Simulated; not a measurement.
# NaTe2Mo3: one candidate structure

Where does NaTe2Mo3 go from the start given, ScCo3B2 type (P6/mmm, No. 191)?

Computed with an electronic-structure code (DFT PBE, scalar-relativistic, plane waves, PAW, unless a step's input says otherwise).

## 1. Starting point

Symmetry: P6/mmm, No. 191, hexagonal system. Conventional cell: a = 6.244 Å, b = 6.244 Å, c = 3.802 Å, α = 90.00°, β = 90.00°, γ = 120.00°. Na (site symmetry 6/mmm) is surrounded by 6 Te at 3.60 Å and 12 Mo at 3.66 Å and 2 Na at 3.80 Å. Te (site symmetry -6m2) has 6 Mo at 2.62 Å and 3 Na at 3.60 Å as nearest neighbours. Around Mo (site symmetry mmm) lie 4 Te at 2.62 Å.

Structure file:

```
CELL_PARAMETERS angstrom
6.24404 0.00000 0.00000
-3.12202 5.40750 0.00000
0.00000 0.00000 3.80211
ATOMIC_POSITIONS crystal
Na 0.00000 0.00000 0.00000
Te 0.33333 0.66667 0.00000
Te 0.66667 0.33333 0.00000
Mo 0.50000 0.00000 0.50000
Mo 0.50000 0.50000 0.50000
Mo 0.00000 0.50000 0.50000
```

## 2. A first look at the start

The input, input.yaml:

```yaml
crystal:
  lattice:
    - [6.2440414523, 0.0, 0.0]
    - [-3.1220207261, 5.4074985199, 0.0]
    - [0.0, 0.0, 3.8021084963]
  atoms:
    - { symbol: Na, position: [0.0, 0.0, 0.0] }
    - { symbol: Te, position: [0.3333333333, 0.6666666667, 0.0] }
    - { symbol: Te, position: [0.6666666667, 0.3333333333, 0.0] }
    - { symbol: Mo, position: [0.5, 0.0, 0.5] }
    - { symbol: Mo, position: [0.5, 0.5, 0.5] }
    - { symbol: Mo, position: [0.0, 0.5, 0.5] }
basis:
  ecutwfc: 420
kpoints:
  mp_grid: { grid: [3, 3, 6] }
hamiltonian:
  xc: pbe
scf:
  occupations: { method: gaussian, width: 0.1 }
  lower_state_search: "off"
output:
  forces: true
  stress: true
  eigenvalues: true
```

Command:

```
$ dft run input.yaml --threads 1 --pin off --max-ram 2560MiB --backend cpu --events-out ev --progress --plain --runs-dir out
```

Log (excerpt; [...] marks lines left out):

```text
Warning: RAYON_NUM_THREADS=1 ignored (pool sized by the plan → 1); use --threads N
[...]
Pseudopotentials: kind: paw
Pseudopotential: Na, paw, valence charge 9, recommended cutoff 420 eV (normal), Na.paw
Pseudopotential: Te, paw, valence charge 16, recommended cutoff 420 eV (normal), Te.paw
Pseudopotential: Mo, paw, valence charge 14, recommended cutoff 420 eV (normal), Mo.paw
Functional definition: PBE
[...]
Crystal: 6 atoms, lattice volume = 128.377 Å³
Basis set: ecut = 420 eV, 2569 PW (Γ), exchange–correlation on 90×90×54 points (8 copies of the dense FFT grid, shifted against one another)
Bands: 50, of which v1, the nominal top of the filled ones, is band 42 counted from 1 (41 counted from 0)
[...]
SCF converged after 7 iterations
Free energy (F): -30309.145919 eV
[...]
E sigma→0 (E₀):  -30309.110099 eV
Entropy (-TS):   -0.071640 eV (-11.940 meV/atom)
Fermi energy:    13.292783 eV
[...]
--- Forces (eV/Å), atoms counted from 1 ---
  atom   1  Na     0.00000000    -0.00000000     0.00000000
  atom   2  Te     0.00000000     0.00000000     0.00000000
  atom   3  Te    -0.00000000     0.00000000     0.00000000
  atom   4  Mo     0.00000000     0.00000000     0.00000000
  atom   5  Mo     0.00000000     0.00000000     0.00000000
  atom   6  Mo     0.00000000    -0.00000000     0.00000000
[...]
--- Stress (GPa, compression-positive) ---
        2.107634       0.000000       0.000000
        0.000000       2.107634       0.000000
        0.000000       0.000000      23.029672
  P = ⅓ Tr σ = 9.0816 GPa (90.816 kbar)
--- Band table (eV; the first three rows and the last of 12) ---
[...]
```

Wall time 4.8 s (1 thread of Arm Neoverse V2, shared host); peak memory 0.41 GiB.

From the probe: pressure 9.1 GPa, largest force 0.00 eV/Å, gap on this mesh none (metal). With stress or forces this large, a rough relaxation on a coarse mesh goes ahead of the careful one.

## 3. A loose first relaxation

input.yaml: that of step 2 with these lines changed.

```diff
@@ -15,3 +15,3 @@
 kpoints:
-  mp_grid: { grid: [3, 3, 6] }
+  mp_grid: { grid: [3, 3, 4] }
 hamiltonian:
@@ -25 +25,6 @@
   eigenvalues: true
+relax:
+  adjacent_minimum: "off"
+  f_tol: 0.04
+  max_steps: 70
+  cell: { stress_tol: 0.4 }
```

Command:

```
$ dft run input.yaml --threads 1 --pin off --max-ram 2560MiB --backend cpu --events-out ev --progress --plain --runs-dir out
```

Log:

```text
Warning: RAYON_NUM_THREADS=1 ignored (pool sized by the plan → 1); use --threads N
Engine: dft, aarch64-unknown-linux-gnu
[... 5 set-up lines as earlier in the session ...]
  parameter kappa = 0.804
  parameter beta = 0.06672455060314922
  exchange = pbe_x(kappa = kappa, mu = beta*pi^2/3)
  correlation = pbe_c(beta = beta)
Crystal: 6 atoms, lattice volume = 128.377 Å³
Basis set: ecut = 420 eV, 2569 PW (Γ), exchange–correlation on 90×90×54 points (8 copies of the dense FFT grid, shifted against one another)
Bands: 50, of which v1, the nominal top of the filled ones, is band 42 counted from 1 (41 counted from 0)
Symmetry: 24 space group operations
Space group: P6/mmm (ITA 191), of the structure as read, at distance tolerance 5.0e-5 Å
k-points: 9 of 36
Non-local potential: Na, projectors of the file, l = 0: 3, l = 1: 2, l = 2: 1
Non-local potential: Te, projectors of the file, l = 0: 2, l = 1: 2, l = 2: 2, l = 3: 2
Non-local potential: Mo, projectors of the file, l = 0: 3, l = 1: 2, l = 2: 2, l = 3: 1
PAW form: soft (Blöchl's): semilocal exchange-correlation on the pseudo side does not see the compensation charge
PAW one-centre angular grid: Na, 110 points (default); XC on 64 Gauss nodes
PAW one-centre angular grid: Te, 590 points (default); XC on 64 Gauss nodes
PAW one-centre angular grid: Mo, 590 points (default); XC on 64 Gauss nodes
Initial density: superposition of atomic densities (neutral atoms: chi_scale 0, normalization atom), corrected by the library's trained network
Initial wavefunctions: pseudopotential atomic-orbital guess
Functional: x = pbe(κ = 0.804, μ = 0.2195149727645171), c = pbe(β = 0.06672455060314922)
SCF iter   1: F=—  HF=-30309.084006 eV  |F-HF|=—  |Δ(HF+E_count)|=         —  Δρ=6.58e-3  dr2=3.92e-2  ethr=1.77e-3  ⟨swp⟩=6.2  Hψ=1665  notcnv=0
preconditioner: auto → LDOS  [metal: Δε(μ)=0.059 eV  Ē_g=5.919 eV  σ=0.100 eV  W_gap=0.31  n_scr=32 (ndim 8)  ℏωp=18.2 eV  f_vac=0.015  D(μ)=9.99/eV (n_scr^D=112)  β→1.0]
SCF iter   2: F=—  HF=-30309.083665 eV  |F-HF|=—  |Δ(HF+E_count)|=   3.42e-4  Δρ=3.26e-3  dr2=1.29e-2  ethr=4.72e-5  ⟨swp⟩=2.2  Hψ=797  notcnv=0  defer=6
SCF iter   3: F=—  HF=-30309.080116 eV  |F-HF|=—  |Δ(HF+E_count)|=   3.55e-3  Δρ=1.15e-3  dr2=1.07e-3  ethr=1.56e-5  ⟨swp⟩=2.0  Hψ=786  notcnv=0  defer=6
SCF iter   4: F=—  HF=-30309.079923 eV  |F-HF|=—  |Δ(HF+E_count)|=   1.93e-4  Δρ=2.50e-4  dr2=9.69e-5  ethr=1.29e-6  ⟨swp⟩=2.0  Hψ=576  notcnv=0  defer=6
SCF iter   5: F=—  HF=-30309.079899 eV  |F-HF|=—  |Δ(HF+E_count)|=   2.41e-5  Δρ=7.09e-5  dr2=4.39e-6  ethr=1.17e-7  ⟨swp⟩=2.0  Hψ=571  notcnv=0  defer=6
SCF iter   6: F=—  HF=-30309.079898 eV  |F-HF|=—  |Δ(HF+E_count)|=   9.12e-7  Δρ=1.15e-5  dr2=1.50e-7  ethr=5.29e-9  ⟨swp⟩=2.0  Hψ=795  notcnv=0  defer=6
SCF iter   7: F=-30309.079898 eV  HF=-30309.079898 eV  |F-HF|=4.28e-9  |Δ(HF+E_count)|=   3.80e-9  Δρ=3.62e-6  dr2=1.46e-8  ethr=1.20e-10  ⟨swp⟩=8.9  Hψ=1728  notcnv=0
SCF 1 converged in 7 iterations: F = -30309.079898 eV  dr2 = 1.46e-8
relax step   1: F+E_penalty+E_count = -30309.07989774 eV  Δ(F+E_penalty+E_count) = +0.000e0 eV  max|allowed force component| = 3.951e-18 eV/Å  Δτ_max = 0.0000 Å  P = +8.820 GPa  Ω = 128.377 Å³  (7 SCF iters, dr2 threshold 1.00e-7 eV, accepted)
Crystal: 6 atoms, lattice volume = 134.659 Å³
Basis set: ecut = 420 eV, 2653 PW (Γ), exchange–correlation on 90×90×54 points (8 copies of the dense FFT grid, shifted against one another)
Initial density: handed on by an earlier stage of this run
Initial wavefunctions: those handed on with the density
iter 1 solved again at ethr=1.67e-5 eV; its pass at ethr=3.10e-3 eV (dr2=1.38e-2 eV) is discarded
SCF iter   1: F=—  HF=-30309.700714 eV  |F-HF|=—  |Δ(HF+E_count)|=         —  Δρ=3.87e-3  dr2=1.38e-2  ethr=1.67e-5  ⟨swp⟩=1.2  Hψ=2345  notcnv=0
preconditioner: auto → LDOS  [metal: Δε(μ)=0.033 eV  Ē_g=5.645 eV  σ=0.100 eV  W_gap=0.18  n_scr=32 (ndim 8)  ℏωp=17.8 eV  f_vac=0.013  D(μ)=10.59/eV (n_scr^D=124)  β→1.0]
SCF iter   2: F=—  HF=-30309.698894 eV  |F-HF|=—  |Δ(HF+E_count)|=   1.82e-3  Δρ=9.83e-4  dr2=8.89e-4  ethr=1.67e-5  ⟨swp⟩=2.0  Hψ=796  notcnv=0
SCF iter   3: F=—  HF=-30309.698768 eV  |F-HF|=—  |Δ(HF+E_count)|=   1.26e-4  Δρ=4.74e-4  dr2=2.06e-4  ethr=1.07e-6  ⟨swp⟩=2.0  Hψ=796  notcnv=0
SCF iter   4: F=—  HF=-30309.698639 eV  |F-HF|=—  |Δ(HF+E_count)|=   1.29e-4  Δρ=9.98e-5  dr2=1.29e-5  ethr=2.48e-7  ⟨swp⟩=2.0  Hψ=729  notcnv=0
SCF iter   5: F=—  HF=-30309.698635 eV  |F-HF|=—  |Δ(HF+E_count)|=   3.67e-6  Δρ=2.63e-5  dr2=9.83e-7  ethr=1.56e-8  ⟨swp⟩=2.0  Hψ=787  notcnv=0
SCF iter   6: F=-30309.698635 eV  HF=-30309.698635 eV  |F-HF|=1.77e-8  |Δ(HF+E_count)|=   1.95e-7  Δρ=4.70e-6  dr2=3.14e-8  ethr=7.23e-10  ⟨swp⟩=6.1  Hψ=1677  notcnv=0
SCF 2 converged in 6 iterations: F = -30309.698635 eV  dr2 = 3.14e-8
relax step   2: F+E_penalty+E_count = -30309.69863493 eV  Δ(F+E_penalty+E_count) = -6.187e-1 eV  max|allowed force component| = 6.553e-18 eV/Å  Δτ_max = 0.0000 Å  P = +0.863 GPa  Ω = 134.659 Å³  energy of the carried Pulay correction = -1.199e-3 eV  (6 SCF iters, dr2 threshold 6.00e-7 eV, accepted)
Crystal: 6 atoms, lattice volume = 132.684 Å³
Basis set: ecut = 420 eV, 2575 PW (Γ), exchange–correlation on 90×90×54 points (8 copies of the dense FFT grid, shifted against one another)
iter 1 solved again at ethr=5.84e-5 eV; its pass at ethr=3.10e-3 eV (dr2=4.85e-2 eV) is discarded
SCF iter   1: F=—  HF=-30310.283095 eV  |F-HF|=—  |Δ(HF+E_count)|=         —  Δρ=9.76e-3  dr2=4.78e-2  ethr=5.84e-5  ⟨swp⟩=1.3  Hψ=2300  notcnv=0
preconditioner: auto → LDOS  [metal: Δε(μ)=0.095 eV  Ē_g=5.612 eV  σ=0.100 eV  W_gap=0.50  n_scr=32 (ndim 8)  ℏωp=17.9 eV  f_vac=0.011  D(μ)=11.49/eV (n_scr^D=148)  β→1.0]
SCF iter   2: F=—  HF=-30310.281990 eV  |F-HF|=—  |Δ(HF+E_count)|=   1.10e-3  Δρ=2.46e-3  dr2=5.89e-3  ethr=5.76e-5  ⟨swp⟩=2.3  Hψ=684  notcnv=0
preconditioner: auto → Kerker (q_TF=auto, 2.523 Å⁻¹)  [metal: Δε(μ)=0.067 eV  Ē_g=5.597 eV  σ=0.100 eV  W_gap=0.37  n_scr=32 (ndim 8)  ℏωp=17.9 eV  f_vac=0.008  D(μ)=11.68/eV (n_scr^D=148)  β→0.5]
SCF iter   3: F=—  HF=-30310.280446 eV  |F-HF|=—  |Δ(HF+E_count)|=   1.54e-3  Δρ=7.56e-4  dr2=3.62e-4  ethr=7.10e-6  ⟨swp⟩=2.8  Hψ=767  notcnv=0
SCF iter   4: F=—  HF=-30310.280543 eV  |F-HF|=—  |Δ(HF+E_count)|=   9.68e-5  Δρ=1.32e-4  dr2=2.79e-5  ethr=4.36e-7  ⟨swp⟩=1.2  Hψ=468  notcnv=0
SCF iter   5: F=—  HF=-30310.280549 eV  |F-HF|=—  |Δ(HF+E_count)|=   5.96e-6  Δρ=3.59e-5  dr2=3.81e-6  ethr=3.36e-8  ⟨swp⟩=2.0  Hψ=593  notcnv=0
SCF iter   6: F=—  HF=-30310.280549 eV  |F-HF|=—  |Δ(HF+E_count)|=   3.58e-8  Δρ=1.85e-5  dr2=8.06e-7  ethr=7.23e-10  ⟨swp⟩=6.2  Hψ=1840  notcnv=0
SCF iter   7: F=-30310.280549 eV  HF=-30310.280549 eV  |F-HF|=1.75e-8  |Δ(HF+E_count)|=   3.59e-8  Δρ=7.18e-6  dr2=7.69e-8  ethr=7.23e-10  ⟨swp⟩=4.0  Hψ=1342  notcnv=0
SCF 3 converged in 7 iterations: F = -30310.280549 eV  dr2 = 7.69e-8
relax step   3: F+E_penalty+E_count = -30310.28054851 eV  Δ(F+E_penalty+E_count) = -5.819e-1 eV  max|allowed force component| = 9.252e-18 eV/Å  Δτ_max = 0.0000 Å  P = -0.644 GPa  Ω = 132.684 Å³  energy of the carried Pulay correction = -8.378e-4 eV  (7 SCF iters, dr2 threshold 6.00e-7 eV, accepted)
[... 12 lines left out ...]
relax step   4: F+E_penalty+E_count = -30310.75542039 eV  Δ(F+E_penalty+E_count) = -4.749e-1 eV  max|allowed force component| = 4.626e-18 eV/Å  Δτ_max = 0.0000 Å  P = -0.131 GPa  Ω = 128.283 Å³  energy of the carried Pulay correction = -3.475e-6 eV  (7 SCF iters, dr2 threshold 6.00e-7 eV, accepted)
[... 12 lines left out ...]
relax step   5: F+E_penalty+E_count = -30310.81756281 eV  Δ(F+E_penalty+E_count) = -6.214e-2 eV  max|allowed force component| = 3.710e-18 eV/Å  Δτ_max = 0.0000 Å  P = +1.441 GPa  Ω = 125.054 Å³  energy of the carried Pulay correction = +6.276e-4 eV  (7 SCF iters, dr2 threshold 6.00e-7 eV, accepted)
[... 11 lines left out ...]
relax step   6: F+E_penalty+E_count = -30310.82358479 eV  Δ(F+E_penalty+E_count) = -6.022e-3 eV  max|allowed force component| = 4.578e-18 eV/Å  Δτ_max = 0.0000 Å  P = +0.512 GPa  Ω = 126.187 Å³  energy of the carried Pulay correction = +4.028e-4 eV  (6 SCF iters, dr2 threshold 6.00e-7 eV, accepted)
[... 13 lines left out ...]
relax step   7: F+E_penalty+E_count = -30310.82454534 eV  Δ(F+E_penalty+E_count) = -9.606e-4 eV  max|allowed force component| = 1.156e-18 eV/Å  Δτ_max = 0.0000 Å  P = -0.049 GPa  Ω = 126.767 Å³  energy of the carried Pulay correction = +2.880e-4 eV  (6 SCF iters, dr2 threshold 6.00e-7 eV, accepted)
[... 11 lines left out ...]
relax step   8: F+E_penalty+E_count = -30310.84372460 eV  Δ(F+E_penalty+E_count) = -1.918e-2 eV  max|allowed force component| = 1.156e-18 eV/Å  Δτ_max = 0.0000 Å  P = +0.248 GPa  Ω = 126.767 Å³  stress off target by 8.26e-1 GPa  SCF on the basis re-selected at this cell (its energy is not comparable with the rows above)  (6 SCF iters)
[... 13 lines left out ...]
relax step   9: F+E_penalty+E_count = -30310.84565808 eV  Δ(F+E_penalty+E_count) = -1.933e-3 eV  max|allowed force component| = 2.433e-18 eV/Å  Δτ_max = 0.0000 Å  P = +0.009 GPa  Ω = 126.911 Å³  energy of the carried Pulay correction = -3.381e-5 eV  (6 SCF iters, dr2 threshold 6.00e-7 eV, accepted)
iter 1 solved again at ethr=1.14e-7 eV; its pass at ethr=3.10e-3 eV (dr2=9.47e-5 eV) is discarded
SCF iter   1: F=—  HF=-30310.845416 eV  |F-HF|=—  |Δ(HF+E_count)|=         —  Δρ=1.34e-4  dr2=5.18e-7  ethr=1.14e-7  ⟨swp⟩=3.9  Hψ=2900  notcnv=0
preconditioner: auto → Kerker (q_TF=auto, 2.542 Å⁻¹)  [metal: Δε(μ)=0.028 eV  Ē_g=5.649 eV  σ=0.100 eV  W_gap=0.16  n_scr=26 (ndim 8)  ℏωp=18.4 eV  f_vac=0.003  D(μ)=14.62/eV (n_scr^D=192)]
SCF iter   2: F=—  HF=-30310.845591 eV  |F-HF|=—  |Δ(HF+E_count)|=   1.75e-4  Δρ=6.80e-5  dr2=1.43e-7  ethr=6.24e-10  ⟨swp⟩=2.0  Hψ=795  notcnv=0
iter 3 did not close the SCF: its close was put off for the readings that it lacked (scf_convergence_deferred on its scf_iter line)
SCF iter   3: F=-30310.845647 eV  HF=-30310.845647 eV  |F-HF|=1.40e-9  |Δ(HF+E_count)|=   5.58e-5  Δρ=1.38e-6  dr2=3.52e-9  ethr=1.73e-10  ⟨swp⟩=2.0  Hψ=793  notcnv=0
iter 4 did not close the SCF: its close was put off for the readings that it lacked (scf_convergence_deferred on its scf_iter line)
SCF iter   4: F=-30310.845647 eV  HF=-30310.845647 eV  |F-HF|=2.98e-10  |Δ(HF+E_count)|=   1.69e-9  Δρ=7.12e-7  dr2=1.27e-9  ethr=4.24e-12  ⟨swp⟩=2.0  Hψ=536  notcnv=0
iter 5 did not close the SCF: its close was put off for the readings that it lacked (scf_convergence_deferred on its scf_iter line)
SCF iter   5: F=-30310.845647 eV  HF=-30310.845647 eV  |F-HF|=4.37e-11  |Δ(HF+E_count)|=  5.60e-10  Δρ=2.17e-7  dr2=1.48e-10  ethr=1.53e-12  ⟨swp⟩=2.0  Hψ=602  notcnv=0
SCF iter   6: F=-30310.845647 eV  HF=-30310.845647 eV  |F-HF|=0.00e0  |Δ(HF+E_count)|=  7.28e-12  Δρ=9.01e-8  dr2=1.57e-11  ethr=1.00e-12  ⟨swp⟩=3.0  Hψ=1396  notcnv=0
SCF 10 converged in 6 iterations: F = -30310.845647 eV  dr2 = 1.57e-11
relax step  10: F+E_penalty+E_count = -30310.84564713 eV  Δ(F+E_penalty+E_count) = +1.095e-5 eV  max|allowed force component| = 2.265e-18 eV/Å  Δτ_max = 0.0000 Å  P = +0.009 GPa  Ω = 126.911 Å³  stress off target by 5.65e-2 GPa  SCF on the basis re-selected at this cell (its energy is not comparable with the rows above)  (6 SCF iters)
basis re-selected at this cell: Δ(F+E_penalty+E_count) = +1.095e-5 eV, ΔP = -0.000 GPa vs the last step (what re-selecting the basis moved, of the pressure what is left beyond the Pulay correction that the steps carried, after the strain that the cell walked since its last selection, with what the two solves' SCF thresholds leave and, on support functions, any second-order correction that the steps lacked; it is no measure of the basis error at this ecutwfc). This SCF's stress stands 5.65e-2 GPa from its target on what of the cell is left free (relax.cell.stress_tol is 4.00e-1 GPa) and its largest allowed force component is 2.26e-18 eV/Å (relax.f_tol is 4.00e-2 eV/Å): within both
SCF converged after 6 iterations
Free energy (F): -30310.845647 eV
Harris-Foulkes:  -30310.845647 eV  (|F-HF|=0.00e0)
Internal energy: -30310.772555 eV  (E = F + TS)
E sigma→0 (E₀):  -30310.809101 eV
Entropy (-TS):   -0.073092 eV (-12.182 meV/atom)
Fermi energy:    13.690923 eV
--- Per-component energies (eV) ---
  E_band       = -992.956834
  E_kinetic    = 1810.080484
  E_local      = -6862.155115  (includes V_loc(G=0)·N_el)
  E_nonlocal   = -69.556487
  E_hartree    = 3155.201421
  E_xc         = -836.860479
  E_vxc        = -944.222610  (∫ρ·V_xc dr)
  E_paw        = -19196.068879  (= ΣΔE_a)
  E_vpaw       = -1237.505696  (= ΣTr[D̂ρ^β])
  E_aug_tail   = -0.000300  (compensation charges beyond the density's cutoff)
  E_ewald      = -8311.413200
  E_smearing   = -0.073092  (= −TS)
  E_closure    = -0.000000  (closes the sum)
  Σ components = -30310.845647   (vs F -30310.845647, Δ=0.00e0)
--- Forces (eV/Å), atoms counted from 1 ---
  atom   1  Na     0.00000000    -0.00000000     0.00000000
  atom   2  Te     0.00000000     0.00000000     0.00000000
  atom   3  Te     0.00000000    -0.00000000     0.00000000
  atom   4  Mo     0.00000000     0.00000000     0.00000000
  atom   5  Mo     0.00000000     0.00000000     0.00000000
  atom   6  Mo     0.00000000     0.00000000     0.00000000
  max |Σ_I F_I| component: 5.78e-19 eV/Å
--- Stress (GPa, compression-positive) ---
       -0.015026      -0.000000       0.000000
        0.000000      -0.015026       0.000000
        0.000000       0.000000       0.056522
  P = ⅓ Tr σ = 0.0088 GPa (0.088 kbar)
--- Band table (eV; the first three rows and the last of 9) ---
  k-point 0: bands = ["-47.2812", "-47.1754", "-47.1754", "-38.2982", "-24.1917", "-24.1917", "-24.1852", "-24.1852", "-24.1778", "-24.1756", "-24.1688", "-24.1688", "-24.1629", "-24.1629", "-21.9577", "-21.4839", "-21.4476", "-21.4476", "-21.3305", "-21.3305", "-21.0084", "-21.0084", "-20.9413", "-10.2481", "-10.2481", "-10.1722", "-0.2327", "2.6048", "7.3259", "7.5068", "7.5068", "9.1449", "9.5787", "10.8542", "11.1904", "11.1904", "11.2828", "11.2828", "11.9107", "11.9107", "14.6069", "14.6069", "14.7971", "15.0036", "15.0036", "16.3991", "17.0753", "17.0753", "17.3857", "17.8935"]
  k-point 1: bands = ["-47.2811", "-47.1754", "-47.1754", "-38.2982", "-24.1895", "-24.1895", "-24.1794", "-24.1788", "-24.1788", "-24.1686", "-24.1686", "-24.1682", "-24.1670", "-24.1670", "-21.9684", "-21.4858", "-21.4424", "-21.4424", "-21.3451", "-21.3451", "-21.0074", "-21.0074", "-20.9412", "-10.2481", "-10.2481", "-10.1735", "0.1055", "2.2185", "7.2910", "8.0532", "8.0532", "8.4928", "10.1014", "10.1014", "10.3856", "11.1111", "11.1590", "11.1590", "13.7465", "13.7465", "14.4674", "14.4674", "14.6264", "14.6264", "14.6970", "15.1357", "15.1357", "15.5975", "16.8220", "17.3876"]
  k-point 2: bands = ["-47.2809", "-47.1754", "-47.1754", "-38.2982", "-24.1889", "-24.1889", "-24.1832", "-24.1713", "-24.1713", "-24.1707", "-24.1707", "-24.1681", "-24.1681", "-24.1584", "-21.9792", "-21.4877", "-21.4371", "-21.4371", "-21.3599", "-21.3599", "-21.0064", "-21.0064", "-20.9412", "-10.2481", "-10.2481", "-10.1748", "0.5182", "1.9121", "6.1310", "8.8828", "8.8828", "9.5927", "9.5927", "10.1173", "10.5999", "10.9780", "10.9780", "11.3154", "13.0971", "13.0971", "13.4952", "14.1753", "14.1753", "14.6020", "15.0862", "15.0862", "16.2126", "16.3259", "16.3259", "16.3646"]
  k-point 8: bands = ["-47.2284", "-47.2284", "-47.1755", "-38.2982", "-24.1978", "-24.1830", "-24.1830", "-24.1724", "-24.1715", "-24.1715", "-24.1692", "-24.1663", "-24.1663", "-24.1590", "-21.6143", "-21.6143", "-21.4241", "-21.4241", "-21.3601", "-21.2591", "-21.1920", "-21.0793", "-21.0793", "-10.2487", "-10.2487", "-10.1745", "1.1635", "1.1635", "7.6983", "7.7392", "7.7392", "9.4550", "9.4550", "11.6771", "11.7407", "12.0404", "12.0404", "12.4923", "12.4923", "12.6172", "12.9224", "13.2216", "13.6570", "13.6570", "14.0722", "14.0722", "15.2736", "15.2736", "15.7360", "17.1798"]
--- Relaxed structure (8 steps of the walk, 8 accepted, 2 SCFs on fresh bases) ---
  F+E_penalty+E_count = -30310.84564713 eV   max|allowed force component| = 2.265e-18 eV/Å   (the final SCF, on the basis selected at the relaxed cell)
  cell:  # Å, volume = 126.9113 Å³
    - [5.696675197916358, -2.633688824436644e-11, 0.0]
    - [-2.8483375989353705, 4.933465438517479, 0.0]
    - [0.0, 0.0, 4.515716088671067]
  atoms:
    - { symbol: Na, position: [-2.5351601709861564e-35, 3.1287589850286544e-35, 0.0] }
    - { symbol: Te, position: [0.3333333333333333, 0.6666666666666667, 0.0] }
    - { symbol: Te, position: [0.6666666666666669, 0.3333333333333333, 0.0] }
    - { symbol: Mo, position: [0.5, 0.0, 0.5] }
    - { symbol: Mo, position: [0.5, 0.49999999999999994, 0.5] }
    - { symbol: Mo, position: [0.0, 0.5, 0.5] }
```

Wall time 40 s (1 thread of Arm Neoverse V2, shared host); peak memory 0.41 GiB.

Step by step:

| step | energy from step 1 (eV/cell) | largest force component (eV/Å) | pressure (GPa) | volume (Å³) |
| --- | --- | --- | --- | --- |
| 1 | 0.0000 | 0.0000 | 8.82 | 128.38 |
| 2 | -0.6187 | 0.0000 | 0.86 | 134.66 |
| 3 | -1.2007 | 0.0000 | -0.64 | 132.68 |
| 4 | -1.6755 | 0.0000 | -0.13 | 128.28 |
| 5 | -1.7377 | 0.0000 | 1.44 | 125.05 |
| 6 | -1.7437 | 0.0000 | 0.51 | 126.19 |
| 7 | -1.7446 | 0.0000 | -0.05 | 126.77 |
| 8 | -1.7638 | 0.0000 | 0.25 | 126.77 |
| 9 | -1.7658 | 0.0000 | 0.01 | 126.91 |
| 10 | -1.7657 | 0.0000 | 0.01 | 126.91 |

Step 1 is the start. Steps 8, 10 each repeat the geometry before them on a plane-wave basis chosen anew, so the energy can jump there without any move.

|  | before | after | change |
| --- | --- | --- | --- |
| a (Å) | 6.244 | 5.697 | -8.8 % |
| b (Å) | 6.244 | 5.697 | -8.8 % |
| c (Å) | 3.802 | 4.516 | +18.8 % |
| volume (Å³/atom) | 21.40 | 21.15 | -1.1 % |
| shortest distance (Å) | 2.620 | 2.793 | +6.6 % |
| space group (0.01 Å) | P6/mmm | P6/mmm | same |

Forces and stress were held to the start's 24 operations: a distortion of lower symmetry was not tested.

(Part 1 of 2 ends here.)
